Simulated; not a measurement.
# C2H6BClO2: relaxing the atoms and harmonic vibrations

The task, for C2H6BClO2: 3 runs in a chain (relaxing the atoms and harmonic vibrations).

Method: DFT PBE+D3(BJ), Gaussian basis def2-SVP, and further levels as typed in the inputs.

### 1 The structure to begin with

Bond lengths: C1–O2 1.408 Å, O2–B3 1.473 Å, B3–Cl4 1.846 Å, B3–O5 1.473 Å, O5–C6 1.408 Å, C1–H7 1.109 Å, C1–H8 1.115 Å, C1–H9 1.115 Å, C6–H10 1.109 Å, C6–H11 1.115 Å, C6–H12 1.115 Å. Angles (14 of 17 angles, heavy atoms first): C1–O2–B3 108.6°, O2–B3–Cl4 120.0°, O2–B3–O5 120.1°, Cl4–B3–O5 120.0°, B3–O5–C6 108.6°, O2–C1–H7 108.4°, O2–C1–H8 111.7°, O2–C1–H9 111.6°, O5–C6–H10 108.4°, O5–C6–H11 111.6°, O5–C6–H12 111.7°, H7–C1–H8 107.1°, H7–C1–H9 107.1°, H8–C1–H9 110.7°.

Structure file:

```xyz
12

C     2.0798    0.3909    0.3768
O     0.9075    0.8678   -0.2391
B     0.0605   -0.2847   -0.5907
Cl    0.2302   -1.0828   -2.2462
O    -0.9217   -0.8009    0.3779
C    -2.1379   -0.1178    0.1897
H     2.7146    1.2614    0.6414
H     2.6753   -0.2510   -0.3133
H     1.8552   -0.1511    1.3248
H    -2.8747   -0.5080    0.9216
H    -2.0303    0.9747    0.3839
H    -2.5585   -0.2986   -0.8268
```

### 2 Relaxing the atoms: C2H6BClO2

File input.yaml:

```yaml
relax:
  f_tol: 0.01
  max_steps: 200
crystal:
  periodic: [false, false, false]
  atoms:
    - { symbol: C, position_ang: [2.079843, 0.390857, 0.376778] }
    - { symbol: O, position_ang: [0.907485, 0.867836, -0.23908] }
    - { symbol: B, position_ang: [0.060535, -0.284734, -0.59067] }
    - { symbol: Cl, position_ang: [0.230205, -1.082807, -2.246244] }
    - { symbol: O, position_ang: [-0.921709, -0.800924, 0.377885] }
    - { symbol: C, position_ang: [-2.1379, -0.117779, 0.189713] }
    - { symbol: H, position_ang: [2.714564, 1.261448, 0.641419] }
    - { symbol: H, position_ang: [2.675313, -0.250996, -0.313326] }
    - { symbol: H, position_ang: [1.855159, -0.151053, 1.324808] }
    - { symbol: H, position_ang: [-2.874746, -0.508006, 0.92157] }
    - { symbol: H, position_ang: [-2.030278, 0.974747, 0.383913] }
    - { symbol: H, position_ang: [-2.55847, -0.298591, -0.826767] }
basis:
  gaussian: { orbitals: def2-SVP }
hamiltonian:
  xc: pbe
  dispersion: d3bj
```

Run with:

```console
> dft run input.yaml --threads 2 --pin off --max-ram 6144MiB --backend cpu --events-out ev --progress --plain --runs-dir out
```

Output (excerpt; [...] marks lines left out):

```text
Warning: RAYON_NUM_THREADS=2 ignored (pool sized by the plan → 2); use --threads N
[...]
Functional definition: PBE
[...]
1299 factors; their error is unknown
[...]
mean field -19444.33149805 eV, -714.5660027122 hartree, gradient 1.0e-5 eV, S^2 0.000000; 0 other end points of the search recorded, 0 dependent functions left out
[...]
reference -19444.33153221 eV, -714.5660039675 hartree; 28, 28 occupied and 90, 90 virtual orbitals, 1299 factors
relax step   1: F+E_penalty+E_count = -19444.56277755 eV  Δ(F+E_penalty+E_count) = +0.000e0 eV  max|allowed force component| = 2.705e0 eV/Å  Δτ_max = 0.0000 Å  (29 SCF iters, accepted)
[...]
Atom 4 at    -1.215807     0.215482     0.541721 Å, force    -0.004139     0.001182     0.001557 eV/Å
Atom 5 at    -2.468416    -0.106627    -0.030141 Å, force    -0.000622    -0.000119    -0.000236 eV/Å
Atom 6 at     2.921578     1.239424     0.290360 Å, force     0.000125     0.000746    -0.000433 eV/Å
Atom 7 at     2.539302    -0.225081    -0.696931 Å, force    -0.001313     0.000124     0.001246 eV/Å
Atom 8 at     2.973113    -0.389216     1.049331 Å, force     0.000440    -0.000824     0.000117 eV/Å
Atom 9 at    -3.019544    -0.782368     0.656362 Å, force    -0.000037    -0.000936     0.000374 eV/Å
Atom 10 at    -3.064074     0.821793    -0.153482 Å, force    -0.000460     0.000531    -0.000525 eV/Å
Atom 11 at    -2.363540    -0.601802    -1.017798 Å, force     0.001065     0.000750     0.001064 eV/Å
Dipole moment:     0.007505    -0.035105    -0.073355 e Å
```

It took 30 s on 2 threads of Intel Xeon Platinum 8375C at 2.90GHz (Ice Lake), shared host; peak memory 0.18 GiB.

Step by step:

```
step  energy from step 1 (eV)  largest force component (eV/Å)
   1                   0.0000                          2.7045
   2                  -0.4056                          1.5533
   3                  -0.5352                          0.7826
   4                  -0.5645                          0.4004
   5                  -0.6000                          0.2552
   6                  -0.6476                          0.3774
   7                  -0.7358                          0.4829
   8                  -0.8927                          0.8852
   9                  -1.0421                          1.0907
  10                  -1.1451                          1.1436
  11                  -1.3339                          0.1498
  12                  -1.3388                          0.0648
  13                  -1.3391                          0.0191
  14                  -1.3391                          0.0048
```

Step 1 is the start.

Before: Bond lengths: C1–O2 1.408 Å, O2–B3 1.473 Å, B3–Cl4 1.846 Å, B3–O5 1.473 Å, O5–C6 1.408 Å, C1–H7 1.109 Å, C1–H8 1.115 Å, C1–H9 1.115 Å, C6–H10 1.109 Å, C6–H11 1.115 Å, C6–H12 1.115 Å. Angles (14 of 17 angles, heavy atoms first): C1–O2–B3 108.6°, O2–B3–Cl4 120.0°, O2–B3–O5 120.1°, Cl4–B3–O5 120.0°, B3–O5–C6 108.6°, O2–C1–H7 108.4°, O2–C1–H8 111.7°, O2–C1–H9 111.6°, O5–C6–H10 108.4°, O5–C6–H11 111.6°, O5–C6–H12 111.7°, H7–C1–H8 107.1°, H7–C1–H9 107.1°, H8–C1–H9 110.7°.

After: Bond lengths: C1–O2 1.414 Å, O2–B3 1.355 Å, B3–Cl4 1.805 Å, B3–O5 1.355 Å, O5–C6 1.414 Å, C1–H7 1.110 Å, C1–H8 1.110 Å, C1–H9 1.110 Å, C6–H10 1.110 Å, C6–H11 1.110 Å, C6–H12 1.110 Å. Angles (14 of 17 angles, heavy atoms first): C1–O2–B3 126.4°, O2–B3–Cl4 121.3°, O2–B3–O5 117.4°, Cl4–B3–O5 121.3°, B3–O5–C6 126.4°, O2–C1–H7 109.2°, O2–C1–H8 112.2°, O2–C1–H9 109.3°, O5–C6–H10 109.2°, O5–C6–H11 109.3°, O5–C6–H12 112.2°, H7–C1–H8 109.0°, H7–C1–H9 108.2°, H8–C1–H9 109.0°.

(Continued in part 2 of 2.)
